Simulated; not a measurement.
**Au−: energies up the ladder**

Wanted for Au−: energies up the ladder. Charge -1.

Computed with an electronic-structure code (the levels named in each step, unless a step's input says otherwise).

## Step 1: The structure to begin with

As a file:

```xyz
1

Au    0.0000    0.0000    0.0000
```

## Step 2: Single point, PBE0/def2-TZVPPD

input.yaml reads:

```yaml
crystal:
  periodic: [false, false, false]
  atoms:
    - { symbol: Au, position_ang: [0.0, 0.0, 0.0] }
total_charge: -1
basis:
  gaussian: { orbitals: def2-TZVPPD.json }
hamiltonian:
  xc: pbe0
```

The run is started by

```
> dft run input.yaml --threads 2 --pin off --max-ram 5120MiB --backend cpu --events-out ev --progress --plain --runs-dir out
```

The log of the run:

```text
Warning: RAYON_NUM_THREADS=2 ignored (pool sized by the plan → 2); use --threads N
Engine: dft, x86_64-unknown-linux-gnu
Functional definition: PBE0
  parameter a = 0.25
  parameter kappa = 0.804
  parameter beta = 0.06672455060314922
  exchange = (1 - a)*pbe_x(kappa = kappa, mu = beta*pi^2/3) + a*exact_x
  correlation = pbe_c(beta = beta)
391 factors; their error is unknown
mean field evaluation 1: about -3690.2856 eV, gradient 5.0e1 eV
mean field evaluation 2: about -3687.4774 eV, gradient 6.5e1 eV
mean field evaluation 4: about -3694.4827 eV, gradient 4.3e-1 eV
mean field evaluation 8: about -3694.5207 eV, gradient 2.8e-4 eV
mean field -3694.52066217 eV, -135.7711300986 hartree, gradient 1.4e-5 eV, S^2 0.000000; 0 other end points of the search recorded, 0 dependent functions left out
reference -3694.52067736 eV, -135.7711306569 hartree; 10, 10 occupied and 49, 49 virtual orbitals, 391 factors
Total energy: -3694.52067736 eV, -135.7711306569 hartree
```

Wall time 0.67 s (2 threads of Intel Xeon at 2.50GHz (Skylake/Cascade Lake), shared host); peak memory 0.095 GiB.

## Step 3: Single point, PBE/def2-TZVPPD

Edit input.yaml of step 2 so:

```diff
@@ -8,2 +8,2 @@
 hamiltonian:
-  xc: pbe0
+  xc: pbe
```

The run is started by

```
> dft run input.yaml --threads 2 --pin off --max-ram 5120MiB --backend cpu --events-out ev --progress --plain --runs-dir out
```

The log of the run:

```text
Warning: RAYON_NUM_THREADS=2 ignored (pool sized by the plan → 2); use --threads N
Engine: dft, x86_64-unknown-linux-gnu
Functional definition: PBE
  parameter kappa = 0.804
  parameter beta = 0.06672455060314922
  exchange = pbe_x(kappa = kappa, mu = beta*pi^2/3)
  correlation = pbe_c(beta = beta)
383 factors; their error is unknown
mean field evaluation 1: about -3686.3474 eV, gradient 7.4e1 eV
mean field evaluation 2: about -3675.9136 eV, gradient 1.1e2 eV
mean field evaluation 4: about -3695.9745 eV, gradient 1.9e0 eV
mean field evaluation 8: about -3695.9792 eV, gradient 2.8e-3 eV
mean field -3695.97923659 eV, -135.8247317201 hartree, gradient 2.2e-5 eV, S^2 0.000000; 0 other end points of the search recorded, 0 dependent functions left out
reference -3695.97925706 eV, -135.8247324722 hartree; 10, 10 occupied and 49, 49 virtual orbitals, 383 factors
Total energy: -3695.97925706 eV, -135.8247324722 hartree
```

Wall time 0.58 s (2 threads of Intel Xeon at 2.50GHz (Skylake/Cascade Lake), shared host); peak memory 0.086 GiB.

## Step 4: Single point, r2SCAN/def2-TZVPPD

Edit input.yaml of step 3 so:

```diff
@@ -8,2 +8,2 @@
 hamiltonian:
-  xc: pbe
+  xc: r2scan
```

The run is started by

```
> dft run input.yaml --threads 2 --pin off --max-ram 5120MiB --backend cpu --events-out ev --progress --plain --runs-dir out
```

The log of the run:

```text
Warning: RAYON_NUM_THREADS=2 ignored (pool sized by the plan → 2); use --threads N
Engine: dft, x86_64-unknown-linux-gnu
Functional definition: r2SCAN
  parameter k0 = 0.174
  parameter k1 = 0.065
  parameter a1 = 4.9479
  exchange = r2scan_x(k0 = k0, k1 = k1, a1 = a1)
  correlation = r2scan_c
383 factors; their error is unknown
mean field evaluation 1: about -3690.2386 eV, gradient 6.0e1 eV
mean field evaluation 2: about -3683.9658 eV, gradient 8.5e1 eV
mean field evaluation 4: about -3696.2696 eV, gradient 1.2e0 eV
mean field evaluation 8: about -3696.2681 eV, gradient 2.8e-5 eV
mean field -3696.26807280 eV, -135.8353462549 hartree, gradient 4.7e-5 eV, S^2 0.000000; 0 other end points of the search recorded, 0 dependent functions left out
reference -3696.26807997 eV, -135.8353465185 hartree; 10, 10 occupied and 49, 49 virtual orbitals, 383 factors
Total energy: -3696.26807997 eV, -135.8353465185 hartree
```

Run time: 1.1 s. Hardware: 2 threads of Intel Xeon at 2.50GHz (Skylake/Cascade Lake), shared host; peak memory 0.099 GiB.

## Step 5: Single point, B3LYP/def2-TZVPPD

Edit input.yaml of step 4 so:

```diff
@@ -8,2 +8,2 @@
 hamiltonian:
-  xc: r2scan
+  xc: { name: B3LYP }
```

The run is started by

```
> dft run input.yaml --threads 2 --pin off --max-ram 5120MiB --backend cpu --events-out ev --progress --plain --runs-dir out
```

The log of the run:

```text
Warning: RAYON_NUM_THREADS=2 ignored (pool sized by the plan → 2); use --threads N
Engine: dft, x86_64-unknown-linux-gnu
Functional definition: B3LYP
  parameter a0 = 0.2
  parameter ax = 0.72
  parameter ac = 0.81
  exchange = (1 - a0 - ax)*slater_x + ax*b88_x + a0*exact_x
  correlation = (1 - ac)*vwn_rpa_c + ac*lyp_c
391 factors; their error is unknown
mean field evaluation 1: about -3690.9670 eV, gradient 5.6e1 eV
mean field evaluation 2: about -3686.7855 eV, gradient 7.5e1 eV
mean field evaluation 4: about -3696.2911 eV, gradient 7.0e-1 eV
mean field evaluation 8: about -3696.3214 eV, gradient 2.7e-4 eV
mean field -3696.32142437 eV, -135.8373068890 hartree, gradient 1.5e-6 eV, S^2 0.000000; 0 other end points of the search recorded, 0 dependent functions left out
reference -3696.32155734 eV, -135.8373117755 hartree; 10, 10 occupied and 49, 49 virtual orbitals, 391 factors
Total energy: -3696.32155734 eV, -135.8373117755 hartree
```

Wall time 0.61 s (2 threads of Intel Xeon at 2.50GHz (Skylake/Cascade Lake), shared host); peak memory 0.092 GiB.

## Step 6: Single point, wB97M-V/def2-TZVPPD

Edit input.yaml of step 5 so:

```diff
@@ -8,2 +8,2 @@
 hamiltonian:
-  xc: { name: B3LYP }
+  xc: { name: wB97M-V }
```

The run is started by

```
> dft run input.yaml --threads 2 --pin off --max-ram 5120MiB --backend cpu --events-out ev --progress --plain --runs-dir out
```

The log of the run, cut to the lines that bear on the results:

```text
Warning: RAYON_NUM_THREADS=2 ignored (pool sized by the plan → 2); use --threads N
[...]
Functional definition: wB97M-V
[...]
  gx(w, u) = 1 - cx + cx01*u + cx10*w
  gss(w, u) = css00 + css04*u^4 + css10*w + css20*w^2 + css43*w^4*u^3
  gos(w, u) = cos00 + cos10*w + (cos20 + cos21*u)*w^2 + (cos60 + cos61*u)*w^6
[...]
      + integral(e_c_pw_mod_opposite_spin*gos(b97_w_opposite, b97_u_opposite)) + vv10(b, c)
383 factors; their error is unknown
69 factors; integrals over basis functions are off by at most 8.6e-5 eV
[...]
mean field -3692.05067155 eV, -135.6803596177 hartree, gradient 1.2e-5 eV, S^2 0.000000; 0 other end points of the search recorded, 0 dependent functions left out
reference -3692.05069779 eV, -135.6803605818 hartree; 10, 10 occupied and 49, 49 virtual orbitals, 383 factors
Total energy: -3692.05069779 eV, -135.6803605818 hartree
```

Wall time 2 s (2 threads of Intel Xeon at 2.50GHz (Skylake/Cascade Lake), shared host); peak memory 0.13 GiB.

## Step 7: Single point, B2PLYP/def2-TZVPPD

Edit input.yaml of step 6 so:

```diff
@@ -8,2 +8,2 @@
 hamiltonian:
-  xc: { name: wB97M-V }
+  xc: { name: B2PLYP }
```

The run is started by

```
> dft run input.yaml --threads 2 --pin off --max-ram 5120MiB --backend cpu --events-out ev --progress --plain --runs-dir out
```

The log of the run:

```text
Warning: RAYON_NUM_THREADS=2 ignored (pool sized by the plan → 2); use --threads N
Engine: dft, x86_64-unknown-linux-gnu
Functional definition: B2PLYP
  parameter a = 0.53
  parameter c = 0.27
  exchange = (1 - a)*b88_x + a*exact_x
  correlation = (1 - c)*lyp_c + c*(mp2_os + mp2_ss)
407 factors; integrals over basis functions are off by at most 8.0e-5 eV
mean field evaluation 1: about -3683.4009 eV, gradient 3.6e1 eV
mean field evaluation 2: about -3683.4062 eV, gradient 3.6e1 eV
mean field evaluation 4: about -3685.4745 eV, gradient 8.5e-1 eV
mean field evaluation 8: about -3685.4773 eV, gradient 1.4e-3 eV
mean field -3685.47730716 eV, -135.4387929318 hartree, gradient 8.8e-6 eV, S^2 0.000000; 0 other end points of the search recorded, 0 dependent functions left out
reference -3685.47739321 eV, -135.4387960943 hartree; 10, 10 occupied and 49, 49 virtual orbitals, 407 factors
second order -20.65852641 eV of doubles, -0.00000000 eV of singles
Total energy: -3691.05519534 eV, -135.6437765418 hartree
```

Wall time 1.3 s (2 threads of Intel Xeon at 2.50GHz (Skylake/Cascade Lake), shared host); peak memory 0.097 GiB.

## Step 8: Single point, LDA/def2-TZVPPD

Edit input.yaml of step 7 so:

```diff
@@ -8,2 +8,2 @@
 hamiltonian:
-  xc: { name: B2PLYP }
+  xc: lda
```

The run is started by

```
> dft run input.yaml --threads 2 --pin off --max-ram 5120MiB --backend cpu --events-out ev --progress --plain --runs-dir out
```

The log of the run:

```text
Warning: RAYON_NUM_THREADS=2 ignored (pool sized by the plan → 2); use --threads N
Engine: dft, x86_64-unknown-linux-gnu
Functional definition: SPW92
  exchange = slater_x
  correlation = pw_c
383 factors; their error is unknown
mean field evaluation 1: about -3677.5839 eV, gradient 8.3e1 eV
mean field evaluation 2: about -3665.5550 eV, gradient 1.2e2 eV
mean field evaluation 4: about -3689.5205 eV, gradient 2.6e0 eV
mean field evaluation 8: about -3689.5330 eV, gradient 6.0e-3 eV
mean field -3689.53301916 eV, -135.5878375988 hartree, gradient 1.5e-5 eV, S^2 0.000000; 0 other end points of the search recorded, 0 dependent functions left out
reference -3689.53303896 eV, -135.5878383264 hartree; 10, 10 occupied and 49, 49 virtual orbitals, 383 factors
Total energy: -3689.53303896 eV, -135.5878383264 hartree
```

It took 0.45 s on 2 threads of Intel Xeon at 2.50GHz (Skylake/Cascade Lake), shared host; peak memory 0.084 GiB.

## Step 9: Single point, PBE0/def2-SVPD

Edit input.yaml of step 8 so:

```diff
@@ -6,4 +6,4 @@
 basis:
-  gaussian: { orbitals: def2-TZVPPD.json }
+  gaussian: { orbitals: def2-SVPD }
 hamiltonian:
-  xc: lda
+  xc: pbe0
```

The run is started by

```
> dft run input.yaml --threads 2 --pin off --max-ram 5120MiB --backend cpu --events-out ev --progress --plain --runs-dir out
```

The log of the run:

```text
Warning: RAYON_NUM_THREADS=2 ignored (pool sized by the plan → 2); use --threads N
Engine: dft, x86_64-unknown-linux-gnu
Functional definition: PBE0
  parameter a = 0.25
  parameter kappa = 0.804
  parameter beta = 0.06672455060314922
  exchange = (1 - a)*pbe_x(kappa = kappa, mu = beta*pi^2/3) + a*exact_x
  correlation = pbe_c(beta = beta)
361 factors; their error is unknown
mean field evaluation 1: about -3691.0952 eV, gradient 4.0e1 eV
mean field evaluation 2: about -3689.9262 eV, gradient 4.3e1 eV
mean field evaluation 4: about -3694.2096 eV, gradient 9.8e-2 eV
mean field evaluation 8: about -3694.3011 eV, gradient 3.6e-5 eV
mean field -3694.30107771 eV, -135.7630605188 hartree, gradient 1.7e-5 eV, S^2 0.000000; 0 other end points of the search recorded, 0 dependent functions left out
reference -3694.30109312 eV, -135.7630610849 hartree; 10, 10 occupied and 25, 25 virtual orbitals, 361 factors
Total energy: -3694.30109312 eV, -135.7630610849 hartree
```

It took 0.45 s on 2 threads of Intel Xeon at 2.50GHz (Skylake/Cascade Lake), shared host; peak memory 0.082 GiB.

## Step 10: Single point, PBE/def2-SVPD

Edit input.yaml of step 9 so:

```diff
@@ -8,2 +8,2 @@
 hamiltonian:
-  xc: pbe0
+  xc: pbe
```

The run is started by

```
> dft run input.yaml --threads 2 --pin off --max-ram 5120MiB --backend cpu --events-out ev --progress --plain --runs-dir out
```

The log of the run:

```text
Warning: RAYON_NUM_THREADS=2 ignored (pool sized by the plan → 2); use --threads N
Engine: dft, x86_64-unknown-linux-gnu
Functional definition: PBE
  parameter kappa = 0.804
  parameter beta = 0.06672455060314922
  exchange = pbe_x(kappa = kappa, mu = beta*pi^2/3)
  correlation = pbe_c(beta = beta)
312 factors; their error is unknown
mean field evaluation 1: about -3689.1582 eV, gradient 5.7e1 eV
mean field evaluation 2: about -3683.8557 eV, gradient 6.8e1 eV
mean field evaluation 4: about -3695.7304 eV, gradient 6.4e-1 eV
mean field evaluation 8: about -3695.7269 eV, gradient 5.6e-5 eV
mean field -3695.72686117 eV, -135.8154570945 hartree, gradient 4.6e-5 eV, S^2 0.000000; 0 other end points of the search recorded, 0 dependent functions left out
reference -3695.72688167 eV, -135.8154578477 hartree; 10, 10 occupied and 25, 25 virtual orbitals, 312 factors
Total energy: -3695.72688167 eV, -135.8154578477 hartree
```

It took 0.42 s on 2 threads of Intel Xeon at 2.50GHz (Skylake/Cascade Lake), shared host; peak memory 0.081 GiB.

## Step 11: Total energies

```csv
level,energy (eV),CPU time
PBE0/def2-TZVPPD,-3694.5207,1 s
PBE/def2-TZVPPD,-3695.9793,0.89 s
r2SCAN/def2-TZVPPD,-3696.2681,1.7 s
B3LYP/def2-TZVPPD,-3696.3216,0.95 s
wB97M-V/def2-TZVPPD,-3692.0507,3.6 s
B2PLYP/def2-TZVPPD,-3691.0552,2.2 s
LDA/def2-TZVPPD,-3689.5330,0.67 s
PBE0/def2-SVPD,-3694.3011,0.65 s
PBE/def2-SVPD,-3695.7269,0.63 s
```

## Step 12: What came out

| quantity | value |
| --- | --- |
| energy at PBE/def2-SVPD | -3695.727 eV |

**Reading.** These totals serve in differences with atoms or fragments at the same level; alone they don't rank the methods. Heavy atoms carry effective core potentials in def2 sets, and spin-orbit coupling is left out.
